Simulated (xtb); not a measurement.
**GFN1-xTB run of BCl3 (boron trichloride)**

Aim: the vertical ionisation energy of BCl3 (boron trichloride) at GFN1-xTB, from 2 runs. 

The results are computed with xtb 6.7.1.

8 further runs of the same task are left out: 8 set aside as unsound or not needed.

## Step 1: The system as given

The species is BCl3 (4 atoms), meant as a singlet with charge 0. As SMILES, `ClB(Cl)Cl`. The shape is that of a GFN2-xTB optimisation.

Bond lengths: B1–Cl2 1.722 Å, B1–Cl3 1.723 Å, B1–Cl4 1.724 Å. Angles: Cl2–B1–Cl3 120.0°, Cl2–B1–Cl4 120.0°, Cl3–B1–Cl4 120.0°.

## Step 2: Energy and gradient at GFN1-xTB

input.xyz reads:

```xyz
4
BCl3
B      0.000530     0.000400     0.004030
Cl     1.722160    -0.027500     0.011870
Cl    -0.837250     1.505610    -0.018540
Cl    -0.885440    -1.478510     0.002640
```

Command:

```
$ xtb input.xyz --gfn 1 --grad -P 1 | tee xtb.out
```

The log of the run:

```text
* xtb version 6.7.1
[...]
          :  # basis functions                  34          :
[...]
          :  # electrons                        24          :
[...]
          :  Hamiltonian                  GFN1-xTB          :
[...]
          :  net charge                          0          :
          :  unpaired electrons                  0          :
[...]
   *** convergence criteria satisfied after 9 iterations ***
[...]
         ::                     SUMMARY                     ::
         :::::::::::::::::::::::::::::::::::::::::::::::::::::
         :: total energy             -14.267229313785 Eh    ::
         :: gradient norm              0.020995429850 Eh/a0 ::
         :: HOMO-LUMO gap              5.531285544698 eV    ::
         ::.................................................::
         :: SCC energy               -14.313687281660 Eh    ::
         :: -> electrostatic           0.012112765253 Eh    ::
         :: repulsion energy           0.048151415548 Eh    ::
         :: dispersion energy         -0.001693447674 Eh    ::
         :: halogen bond corr.         0.000000000000 Eh    ::
         :: add. restraining           0.000000000000 Eh    ::
         :: total charge              -0.000000000000 e     ::
         :::::::::::::::::::::::::::::::::::::::::::::::::::::
[...]
        12        2.0000           -0.4760893             -12.9551 (HOMO)
        13                         -0.2728183              -7.4238 (LUMO)
[...]
     #   Z sym  total        # sym  WBO       # sym  WBO       # sym  WBO
 ---------------------------------------------------------------------------
     1   5 B    3.375 --     2 Cl   1.126     3 Cl   1.125     4 Cl   1.124
     2  17 Cl   1.235 --     1 B    1.126
     3  17 Cl   1.234 --     1 B    1.125
     4  17 Cl   1.233 --     1 B    1.124
 ---------------------------------------------------------------------------
[...]
          | TOTAL ENERGY              -14.267229313785 Eh   |
          | GRADIENT NORM               0.020995429850 Eh/α |
          | HOMO-LUMO GAP               5.531285544698 eV   |
           -------------------------------------------------
[...]
```

Standard error:

```text
normal termination of xtb
```

It took 0.034 s on 1 thread of Intel Xeon Platinum 8488C (Sapphire Rapids), shared host.

## Step 3: The doublet cation at the same level

coord reads:

```
$coord angs
     0.0005300     0.0004000     0.0040300  B
     1.7221600    -0.0275000     0.0118700  Cl
    -0.8372500     1.5056100    -0.0185400  Cl
    -0.8854400    -1.4785100     0.0026400  Cl
$end
```

Command:

```
$ xtb coord -c 1 --uhf 1 --gfn 1 --grad | tee out.txt
```

The log of the run:

```text
* xtb version 6.7.1
[...]
          :  # basis functions                  34          :
[...]
          :  # electrons                        23          :
[...]
          :  Hamiltonian                  GFN1-xTB          :
[...]
          :  net charge                          1          :
          :  unpaired electrons                  1          :
[...]
   *** convergence criteria satisfied after 11 iterations ***
[...]
         ::                     SUMMARY                     ::
         :::::::::::::::::::::::::::::::::::::::::::::::::::::
         :: total energy             -13.695280349302 Eh    ::
         :: gradient norm              0.016958684704 Eh/a0 ::
         :: HOMO-LUMO gap              5.225718276710 eV    ::
         ::.................................................::
         :: SCC energy               -13.741738317176 Eh    ::
         :: -> electrostatic           0.124510217421 Eh    ::
         :: repulsion energy           0.048151415548 Eh    ::
         :: dispersion energy         -0.001693447674 Eh    ::
         :: halogen bond corr.         0.000000000000 Eh    ::
         :: add. restraining           0.000000000000 Eh    ::
         :: total charge               1.000000000000 e     ::
         :::::::::::::::::::::::::::::::::::::::::::::::::::::
[...]
        12        1.0433           -0.6723393             -18.2953 (HOMO)
        13                         -0.4802977             -13.0696 (LUMO)
[...]
     #   Z sym  total        # sym  WBO       # sym  WBO       # sym  WBO
 ---------------------------------------------------------------------------
     1   5 B    3.414 --     2 Cl   1.139     3 Cl   1.138     4 Cl   1.136
     2  17 Cl   1.628 --     1 B    1.139     4 Cl   0.245     3 Cl   0.244
     3  17 Cl   1.628 --     1 B    1.138     4 Cl   0.246     2 Cl   0.244
     4  17 Cl   1.627 --     1 B    1.136     3 Cl   0.246     2 Cl   0.245
 ---------------------------------------------------------------------------
[...]
          | TOTAL ENERGY              -13.695280349302 Eh   |
          | GRADIENT NORM               0.016958684704 Eh/α |
          | HOMO-LUMO GAP               5.225718276710 eV   |
           -------------------------------------------------
[...]
```

Standard error:

```text
normal termination of xtb
```

Run time: 0.039 s. Hardware: 1 thread of Intel Xeon Platinum 8488C (Sapphire Rapids), shared host.

## Step 4: Summary of results

At GFN1-xTB:

```
                                          quantity         value
                        singlet BCl3: total energy  -14.26723 Eh
                       singlet BCl3: dipole moment        0.02 D
                         singlet BCl3: HOMO energy     -12.96 eV
                         singlet BCl3: LUMO energy      -7.42 eV
                       singlet BCl3: HOMO–LUMO gap       5.53 eV
                   singlet BCl3: dispersion energy  -4.45 kJ/mol
            singlet BCl3: largest force on an atom    0.644 eV/Å
                      doublet cation: total energy  -13.69528 Eh
       doublet cation: HOMO energy (partly filled)     -18.30 eV
                       doublet cation: LUMO energy     -13.07 eV
                 doublet cation: dispersion energy  -4.45 kJ/mol
          doublet cation: largest force on an atom    0.522 eV/Å
vertical ionisation energy (to the doublet cation)     15.564 eV
```

In words: Removing an electron at fixed nuclei costs 15.56 eV (1502 kJ/mol). The largest force (singlet BCl3) is 0.64 eV/Å: the shape isn't a stationary point for this species at this level. xTB total energies overstate such differences by several eV unless an empirical shift is taken off; none is applied here. Mulliken charges (singlet BCl3) run from -0.15 on Cl4 to +0.43 on B1.
